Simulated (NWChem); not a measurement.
# CH4ClCuSi: a chain of runs

We compute a single-point energy (singlet CH4ClCuSi, M06-2X-D3(0)/3-21G), then a single-point energy (singlet CH4Si, M06-2X-D3(0)/3-21G), then the energy (singlet CuCl, M06-2X-D3(0)/3-21G), then the energy (singlet CH4Si, M06-2X-D3(0)/3-21G), then a single-point energy (singlet CuCl, M06-2X-D3(0)/3-21G) of CH4ClCuSi and its partners. 

Program for the calculation: NWChem 7.3.0.

## Step 1: The system as given

The species is CH4ClCuSi (8 atoms), meant as a singlet with charge 0. The two molecules were placed rigidly side by side, at 0.85 times their contact distance; the pair isn't optimised.

Bond lengths: C1–Si2 1.892 Å, Cl7–Cu8 2.076 Å, C1–H3 1.098 Å, C1–H4 1.091 Å, C1–H5 1.098 Å, Si2–H6 1.531 Å. Angles: C1–Si2–H6 94.2°, Si2–C1–H3 109.7°, Si2–C1–H4 113.8°, Si2–C1–H5 109.5°, H3–C1–H4 109.0°, H3–C1–H5 105.5°, H4–C1–H5 109.0°.

## Step 2: A single-point energy at M06-2X-D3(0)/3-21G (run 1)

Contents of ch4clcusi.nw:

```
echo
START ch4clcusi
memory 2200 mb

GEOMETRY noautosym nocenter noautoz
  C       -0.093520      -0.366020      -0.370300
  Si       0.917280       0.209780       1.122300
  H       -1.156920      -0.410120      -0.102200
  H        0.214980      -1.335620      -0.763000
  H       -0.024020       0.381980      -1.170800
  H        0.142180       1.519980       1.284000
  Cl      -0.605240      -1.453100       3.544890
  Cu      -1.323600       0.466770       3.216520
END

BASIS spherical bse
  * library 3-21G
END

DFT
  xc m06-2x
  disp vdw 3
  grid fine
  convergence energy 1e-08
  iterations 100
  mulliken
  print low
END

TASK dft energy
```

Run with:

```console
nwchem ch4clcusi.nw > ch4clcusi.out
```

Log:

```text
[...]
 d= 0,ls=0.0,diis     1  -2418.1870403400 -2.76D+03  1.38D-01  1.61D+00     0.8
[...]
 d= 0,ls=0.0,diis    17  -2418.3661012731 -6.93D-09  9.10D-07  3.85D-10    10.3
         Total DFT energy =    -2418.366101273123
      One electron energy =    -4052.010525758111
           Coulomb energy =     1412.295045313581
    Exchange-Corr. energy =     -123.138653149591
 Nuclear repulsion energy =      344.488169713238
    Dispersion correction =       -0.000137392240
[...]
      Total Density - Mulliken Population Analysis
     ---------------------------------------------
    Atom       Charge   Shell Charges
 -----------   ------   -------------------------------------------------------
    1 C    6     7.03   1.99  0.35  1.64  1.18  1.87
    2 Si  14    13.49   2.00  1.98  5.85  0.86  1.19  0.98  0.62
    3 H    1     0.77   0.45  0.31
    4 H    1     0.77   0.46  0.31
    5 H    1     0.77   0.45  0.32
    6 H    1     1.24   0.43  0.81
    7 Cl  17    17.37   2.00  1.95  5.90  1.13  3.05  0.86  2.48
    8 Cu  29    28.56   2.00  2.00  6.00  1.99  5.95  0.92  0.28  0.15  0.04  4.58  4.65
[...]
```

Run time: 11 s. Hardware: 1 thread of AMD EPYC 9R45 (Zen 5), shared host; peak memory 0.13 GiB.

## Step 3: CH4Si: the energy at M06-2X-D3(0)/3-21G (run 2)

Contents of test.nw:

```
start test
title "CH4Si energy"
memory 2200 mb
charge 0
geometry noautosym nocenter noautoz
C     -0.093520    -0.366020    -0.370300
Si     0.917280     0.209780     1.122300
H     -1.156920    -0.410120    -0.102200
H      0.214980    -1.335620    -0.763000
H     -0.024020     0.381980    -1.170800
H      0.142180     1.519980     1.284000
end
basis spherical bse
* library 3-21G
end
dft
xc m06-2x
disp vdw 3
grid fine
convergence energy 1e-08
iterations 100
mulliken
print low
end
task dft energy
```

Run with:

```console
nwchem test.nw > test.out
```

Log:

```text
[...]
 d= 0,ls=0.0,diis     1   -328.1106454735 -3.77D+02  1.16D-02  1.03D-01     0.3
[...]
 d= 0,ls=0.0,diis     7   -328.1252131678 -8.65D-09  2.42D-06  8.75D-10     1.2
         Total DFT energy =     -328.125213167842
      One electron energy =     -548.995814953577
           Coulomb energy =      199.929283905174
    Exchange-Corr. energy =      -27.662372617310
 Nuclear repulsion energy =       48.603697178674
    Dispersion correction =       -0.000006680802
[...]
      Total Density - Mulliken Population Analysis
     ---------------------------------------------
    Atom       Charge   Shell Charges
 -----------   ------   -------------------------------------------------------
    1 C    6     7.03   1.99  0.35  1.64  1.17  1.87
    2 Si  14    13.48   2.00  1.98  5.85  0.85  1.22  0.96  0.62
    3 H    1     0.77   0.45  0.32
    4 H    1     0.78   0.46  0.32
    5 H    1     0.77   0.45  0.32
    6 H    1     1.17   0.43  0.74
[...]
```

Run time: 1.8 s. Hardware: 1 thread of AMD EPYC 9R45 (Zen 5), shared host; peak memory 0.12 GiB.

## Step 4: CuCl: the energy at M06-2X-D3(0)/3-21G (run 3)

Contents of job.nw:

```
echo
start job
title "ClCu"
memory 2200 mb

geometry units angstroms noautosym nocenter noautoz
Cl    -0.605240    -1.453100     3.544890
Cu    -1.323600     0.466770     3.216520
end

basis spherical bse
* library 3-21G
end

dft
xc m06-2x
disp vdw 3
grid fine
convergence energy 1e-08
maxiter 100
mulliken
print low
end

task dft energy
```

Run with:

```console
nwchem job.nw > job.out
```

Log:

```text
[...]
 d= 0,ls=0.0,diis     1  -2090.0541884915 -2.22D+03  1.47D-01  1.50D+00     0.2
[...]
 d= 0,ls=0.5,diis    70  -2090.2141576487 -7.88D-09  4.24D-06  6.64D-09     9.7
         Total DFT energy =    -2090.214157654246
      One electron energy =    -3162.782052877524
           Coulomb energy =     1042.352798759315
    Exchange-Corr. energy =      -95.451860548217
 Nuclear repulsion energy =      125.666957025183
    Dispersion correction =       -0.000000013003
[...]
      Total Density - Mulliken Population Analysis
     ---------------------------------------------
    Atom       Charge   Shell Charges
 -----------   ------   -------------------------------------------------------
    1 Cl  17    17.42   2.00  1.96  5.90  1.13  3.05  0.86  2.52
    2 Cu  29    28.58   2.00  2.00  6.00  1.99  5.96  0.98  0.20  0.22  0.04  4.58  4.61
[...]
```

It took 11 s on 1 thread of AMD EPYC 9R45 (Zen 5), shared host; peak memory 0.12 GiB.

## Step 5: CH4Si among ghost functions: the energy at M06-2X-D3(0)/3-21G (with ghost functions) (run 4)

Contents of a.nw:

```
start a
title "CH4Si M06-2X"
memory total 2200 mb
charge 0

geometry units atomic noautosym nocenter noautoz
  C     -0.17672719    -0.69167756    -0.69976558
  Si     1.73340798     0.39642675     2.12083963
  H     -2.18626195    -0.77501448    -0.19313001
  H      0.40625332    -2.52395601    -1.44186103
  H     -0.04539122     0.72183759    -2.21249135
  H      0.26868126     2.87234591     2.42640834
  bqCl    -1.143738    -2.745961     6.698871
  bqCu    -2.501241     0.882067     6.078342
end

basis spherical bse
  C library 3-21G
  Si library 3-21G
  H library 3-21G
  bqCl library Cl 3-21G
  bqCu library Cu 3-21G
end

dft
  xc m06-2x
  disp vdw 3
  grid fine
  convergence energy 1e-08
  maxiter 100
  mulliken
  print low
end

task dft energy
```

Run with:

```console
nwchem a.nw > a.out
```

Log:

```text
[...]
 d= 0,ls=0.0,diis     1   -328.1138997666 -3.77D+02  5.10D-03  1.05D-01     0.7
[...]
 d= 0,ls=0.0,diis     7   -328.1285680802 -9.51D-09  1.60D-06  1.32D-09     4.1
         Total DFT energy =     -328.128568080235
      One electron energy =     -548.947820124951
           Coulomb energy =      199.871354695893
    Exchange-Corr. energy =      -27.655789635948
 Nuclear repulsion energy =       48.603693665578
    Dispersion correction =       -0.000006680806
[...]
      Total Density - Mulliken Population Analysis
     ---------------------------------------------
    Atom       Charge   Shell Charges
 -----------   ------   -------------------------------------------------------
    1 C    6     7.04   1.99  0.35  1.64  1.18  1.88
    2 Si  14    13.46   2.00  1.98  5.85  0.85  1.23  0.97  0.59
    3 H    1     0.76   0.45  0.30
    4 H    1     0.78   0.46  0.32
    5 H    1     0.77   0.45  0.32
    6 H    1     1.17   0.43  0.73
    7 X    0     0.00   0.00  0.00  0.00 -0.00 -0.00  0.00  0.00
    8 X    0     0.02   0.00  0.00 -0.00  0.00  0.00  0.00 -0.00  0.00  0.02  0.00 -0.00
[...]
```

It took 4.8 s on 1 thread of AMD EPYC 9R45 (Zen 5), shared host; peak memory 0.13 GiB.

## Step 6: CuCl among ghost functions: a single-point energy at M06-2X-D3(0)/3-21G (with ghost functions) (run 5)

Contents of clcu.nw:

```
start clcu
memory total 2200 mb
charge 0

geometry units angstroms noautosym nocenter noautoz
  Cl   -0.605240   -1.453100    3.544890
  Cu   -1.323600    0.466770    3.216520
  bqC     -0.093520    -0.366020    -0.370300
  bqSi     0.917280     0.209780     1.122300
  bqH     -1.156920    -0.410120    -0.102200
  bqH      0.214980    -1.335620    -0.763000
  bqH     -0.024020     0.381980    -1.170800
  bqH      0.142180     1.519980     1.284000
end

basis "ao basis" spherical bse
  Cl library 3-21G
  Cu library 3-21G
  bqC library C 3-21G
  bqSi library Si 3-21G
  bqH library H 3-21G
end

dft
  xc m06-2x
  disp vdw 3
  grid fine
  convergence energy 1e-08
  iterations 100
  mulliken
  print low
end

task dft energy
```

Run with:

```console
nwchem clcu.nw > clcu.out
```

Log:

```text
[...]
 d= 0,ls=0.0,diis     1  -2090.0734190478 -2.22D+03  1.11D-01  1.47D+00     0.8
[...]
 d= 0,ls=0.0,diis    17  -2090.2285963445 -2.70D-09  9.38D-07  1.90D-10    10.2
         Total DFT energy =    -2090.228596344464
      One electron energy =    -3162.772823525409
           Coulomb energy =     1042.320195801457
    Exchange-Corr. energy =      -95.442925632690
 Nuclear repulsion energy =      125.666957025183
    Dispersion correction =       -0.000000013003
[...]
      Total Density - Mulliken Population Analysis
     ---------------------------------------------
    Atom       Charge   Shell Charges
 -----------   ------   -------------------------------------------------------
    1 Cl  17    17.41   2.00  1.95  5.90  1.13  3.05  0.86  2.51
    2 Cu  29    28.55   2.00  2.00  6.00  1.99  5.95  0.96  0.21  0.20  0.03  4.58  4.62
    3 X    0    -0.00  -0.00  0.00 -0.00 -0.00 -0.00
    4 X    0     0.04  -0.00 -0.00 -0.00 -0.00 -0.00  0.02  0.03
    5 X    0    -0.00   0.00 -0.00
    6 X    0    -0.00  -0.00 -0.00
    7 X    0    -0.00  -0.00 -0.00
    8 X    0     0.00  -0.00  0.00
[...]
```

Wall time 11 s (1 thread of AMD EPYC 9R45 (Zen 5), shared host); peak memory 0.13 GiB.

## Step 7: Outcome

| quantity | value |
| --- | --- |
| run 1, M06-2X-D3(0)/3-21G: total energy | -2418.36610 Eh |
| run 1, M06-2X-D3(0)/3-21G: dispersion energy | -0.36 kJ/mol |
| CH4Si: total energy | -328.12521 Eh |
| CH4Si: dispersion energy | -0.02 kJ/mol |
| CuCl: total energy | -2090.21416 Eh |
| CuCl: dispersion energy | 0.00 kJ/mol |
| CH4Si among ghost functions: total energy | -328.12857 Eh |
| CH4Si among ghost functions: dispersion energy | -0.02 kJ/mol |
| CuCl among ghost functions: total energy | -2090.22860 Eh |
| CuCl among ghost functions: dispersion energy | 0.00 kJ/mol |
| interaction energy of the rigid parts CH4Si and CuCl (parts in their own basis; closest atoms 2.64 Å apart) | -0.727 eV |
| interaction energy of the rigid parts CH4Si and CuCl (parts in the whole basis, counterpoise; closest atoms 2.64 Å apart) | -0.243 eV |

**Reading.** The interaction energy of the rigid parts CH4Si and CuCl (parts in their own basis; closest atoms 2.64 Å apart) is −0.73 eV (−70.2 kJ/mol): the parts attract. Without counterpoise this holds the superposition error of the basis. The interaction energy of the rigid parts CH4Si and CuCl (parts in the whole basis, counterpoise; closest atoms 2.64 Å apart) is −0.24 eV (−5.6 kcal/mol): the parts attract. The basis-set superposition error is 46.7 kJ/mol. Mulliken charges (run 1, M06-2X-D3(0)/3-21G) run from -1.03 on C1 to +0.51 on Si2. Mulliken charges (CH4Si) run from -1.03 on C1 to +0.52 on Si2; they depend strongly on the basis.
